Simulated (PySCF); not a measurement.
# C2H10Al2 ((H2Al-mu-Me)2): the cost of one run

The runs use PySCF 2.14.0, with density-fitted response routines of our own; the level of theory stands in each step. All values are computed, except where a source is named. Atoms are numbered from 0 throughout.

## Step 1: The molecule as given

14 atoms, charge 0, multiplicity 1; geometry from: GFN2-xTB. The atoms were then displaced at random by about 0.03 Å, so the start is not that level's minimum.

Bonds of the start (Å): Al0–H1 1.56, Al0–H2 1.48, Al0–C3 2.18, Al0–C7 2.21, C3–Al4 2.09, C3–H8 1.12, C3–H9 1.19, C3–H10 1.14, Al4–H5 1.59, Al4–H6 1.52, Al4–C7 2.21, C7–H11 1.12, C7–H12 1.07, C7–H13 1.08.

## Step 2: Relaxing the molecule at PBE0-D3(BJ)/def2-SVP

Job settings and geometry (Å):

```
{"job": {"xc": "PBE0", "basis": "def2-SVP", "d3": "d3bj", "grid": 1, "maxiter": 40, "shake": 0.03, "kind": "geom"}, "charge": 0, "multiplicity": 1}
Al     0.172600    -0.888150     1.030890
H      0.097330    -0.299430     2.474150
H      0.194170    -2.351880     0.792080
C     -1.621190     0.006690     0.181620
Al    -0.120820     0.787190    -1.052780
H     -0.267290     2.357300    -0.840120
H     -0.083970     0.265610    -2.479290
C      1.767070     0.020760    -0.203040
H     -2.373800     0.230950    -0.619940
H     -2.233840    -0.857340     0.717580
H     -1.901270     0.849120     0.904200
H      2.384920    -0.215810     0.700930
H      2.140900     0.890170    -0.702460
H      1.825760    -0.838980    -0.860600
```

Launch:

```bash
$ OMP_NUM_THREADS=1 python probes_run.py task.json out
```

The driver reads the jobs from task.json and runs them one after another.

**Question.** How long does this first job take on 1 thread of Arm Neoverse V1, shared host, and how much memory does it need?

About 39 s, with a peak of 0.45 GiB.
